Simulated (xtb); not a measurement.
# Two attempts at SiSbN2H7 (SMILES N[SiH](N)[SbH2])

Aim: a single-point energy of SiSbN2H7 at GFN2-xTB.

The calculation is run with xtb 6.7.1.

### Step 1. The structure to begin with

SiSbN2H7 has 11 atoms, charge 0, and is taken as a singlet. As SMILES, `N[SiH](N)[SbH2]`. Geometry: a GFN2-xTB relaxation, a rough one for these elements and not checked as a minimum. This is one conformer, not always the lowest.

Bond lengths: N1–Si2 1.729 Å, Si2–N3 1.728 Å, Si2–Sb4 2.513 Å, N1–H5 1.007 Å, N1–H6 1.007 Å, Si2–H7 1.482 Å, N3–H8 1.007 Å, N3–H9 1.007 Å, Sb4–H10 1.701 Å, Sb4–H11 1.701 Å. Some angles: N1–Si2–N3 102.9°, N1–Si2–Sb4 104.7°, N3–Si2–Sb4 104.8°, N1–Si2–H7 111.7°, N3–Si2–H7 111.8°, Sb4–Si2–H7 119.4°, Si2–N1–H5 117.5°, Si2–N1–H6 117.8°, Si2–N3–H8 117.5°, Si2–N3–H9 117.8°.

### Step 2. The input as first written

File xcontrol:

```
$scc
   maxiterations=5
$end
```

File start.xyz:

```xyz
11

N     -1.67353     0.14574    -0.35236
Si    -0.03293     0.28088     0.17483
N      0.03813    -0.82731     1.49937
Sb     1.31414    -0.80787    -1.64580
H     -1.91811     0.58381    -1.22494
H     -2.40008     0.32482     0.32189
H      0.29665     1.66355     0.59570
H      0.94421    -1.02780     1.88910
H     -0.62456    -0.70693     2.24824
H      1.29475     0.62528    -2.56122
H      2.76134    -0.25417    -0.94480
```

Launch:

```bash
$ xtb -I xcontrol --gfn2 --scc --parallel 1 -- start.xyz > start.out
```

Log:

```text
* xtb version 6.7.1
   ID    Z sym.   atoms
    1    7 N      1, 3
    2   14 Si     2
    3   51 Sb     4
    4    1 H      5-11

           -------------------------------------------------
          |                Calculation Setup                |
           -------------------------------------------------

          program call               : xtb -I xcontrol --gfn2 --scc --parallel 1 -- start.xyz
          coordinate file            : start.xyz
          omp threads                :                     1

           -------------------------------------------------
          |                 G F N 2 - x T B                 |
           -------------------------------------------------

[... 2 lines left out ...]
        zeta-weighting                 0.500000
[... 34 lines left out ...]
          :  -> SCF convergence          0.1000000E-05 Eh   :
          :  -> wf. convergence          0.1000000E-03 e    :
[... 12 lines left out ...]
   *** convergence criteria cannot be satisfied within 5 iterations ***
[... 16 lines left out ...]
 SCC (total)                   0 d,  0 h,  0 min,  0.009 sec
 SCC setup                      ...        0 min,  0.000 sec (  1.712%)
 Dispersion                     ...        0 min,  0.000 sec (  0.612%)
 classical contributions        ...        0 min,  0.000 sec (  0.246%)
 integral evaluation            ...        0 min,  0.002 sec ( 19.293%)
 iterations                     ...        0 min,  0.003 sec ( 37.516%)
 molecular gradient             ...        0 min,  0.003 sec ( 37.989%)
 printout                       ...        0 min,  0.000 sec (  2.461%)

########################################################################
[ERROR] Program stopped due to fatal error
-3- Single point calculation terminated
-2- xtb_calculator_singlepoint: Electronic structure method terminated
-1- scf: Self consistent charge iterator did not converge
########################################################################
```

Standard error:

```text
ERROR STOP
Error termination. Backtrace:
abnormal termination of xtb
```

Wall time 0.09 s (1 thread of Intel Xeon at 2.70GHz, shared host).

### Step 3. Reading the log

The run stopped without converging.

The telling line is `1- scf: Self consistent charge iterator did not converge`. These settings are changed for another try.

### Step 4. Second attempt

File xtb.inp:

```
$scc
   maxiterations=20
$end
```

File input.xyz:

```xyz
11

N     -1.67353     0.14574    -0.35236
Si    -0.03293     0.28088     0.17483
N      0.03813    -0.82731     1.49937
Sb     1.31414    -0.80787    -1.64580
H     -1.91811     0.58381    -1.22494
H     -2.40008     0.32482     0.32189
H      0.29665     1.66355     0.59570
H      0.94421    -1.02780     1.88910
H     -0.62456    -0.70693     2.24824
H      1.29475     0.62528    -2.56122
H      2.76134    -0.25417    -0.94480
```

Launch:

```bash
$ xtb input.xyz --uhf 0 --gfn2 -I xtb.inp --scc > out.txt 2> xtb.err
```

Log:

```text
* xtb version 6.7.1
[...]
          :  # basis functions                  35          :
[...]
          :  # electrons                        26          :
[...]
          :  Hamiltonian                  GFN2-xTB          :
[...]
          :  net charge                          0          :
          :  unpaired electrons                  0          :
[...]
   *** convergence criteria satisfied after 12 iterations ***
[...]
         ::                     SUMMARY                     ::
         :::::::::::::::::::::::::::::::::::::::::::::::::::::
         :: total energy             -13.363434074244 Eh    ::
         :: gradient norm              0.000842034869 Eh/a0 ::
         :: HOMO-LUMO gap              3.783207153202 eV    ::
         ::.................................................::
         :: SCC energy               -13.489798441269 Eh    ::
         :: -> isotropic ES            0.041027115732 Eh    ::
         :: -> anisotropic ES          0.004649922479 Eh    ::
         :: -> anisotropic XC         -0.000503967527 Eh    ::
         :: -> dispersion             -0.007797043018 Eh    ::
         :: repulsion energy           0.126364367025 Eh    ::
         :: add. restraining           0.000000000000 Eh    ::
         :: total charge              -0.000000000000 e     ::
         :::::::::::::::::::::::::::::::::::::::::::::::::::::
[...]
        13        2.0000           -0.3360591              -9.1446 (HOMO)
        14                         -0.1970288              -5.3614 (LUMO)
[...]
     #   Z          covCN         q      C6AA      α(0)
     1   7 N        2.542    -0.418    30.900     8.255
     2  14 Si       3.487     0.456   102.233    19.596
     3   7 N        2.542    -0.417    30.886     8.254
     4  51 Sb       2.813     0.153   372.651    36.755
     5   1 H        0.861     0.140     1.469     1.898
     6   1 H        0.861     0.139     1.477     1.904
     7   1 H        0.913    -0.076     4.804     3.428
     8   1 H        0.861     0.140     1.468     1.898
     9   1 H        0.861     0.140     1.473     1.901
    10   1 H        0.939    -0.128     6.665     4.036
    11   1 H        0.939    -0.128     6.667     4.037
[...]
molecular dipole:
                 x           y           z       tot (Debye)
 q only:       -0.440      -0.003       0.392
   full:       -0.609       0.185       0.642       2.298
molecular quadrupole (traceless):
[...]
          | TOTAL ENERGY              -13.363434074244 Eh   |
          | GRADIENT NORM               0.000842034869 Eh/α |
          | HOMO-LUMO GAP               3.783207153202 eV   |
           -------------------------------------------------
[...]
```

Standard error:

```text
normal termination of xtb
```

Wall time 0.075 s (1 thread of Intel Xeon at 2.70GHz, shared host).

### Step 5. Outcome

Level: GFN2-xTB.

| quantity | value |
| --- | --- |
| total energy | -13.36343 Eh |
| dipole moment | 2.30 D |
| HOMO energy | -9.14 eV |
| LUMO energy | -5.36 eV |
| HOMO–LUMO gap | 3.78 eV |
| dispersion energy | -20.47 kJ/mol |
| mean polarisability (D4 model) | 92.0 bohr³ |

Mulliken charges run from -0.42 on N1 to +0.46 on Si2.
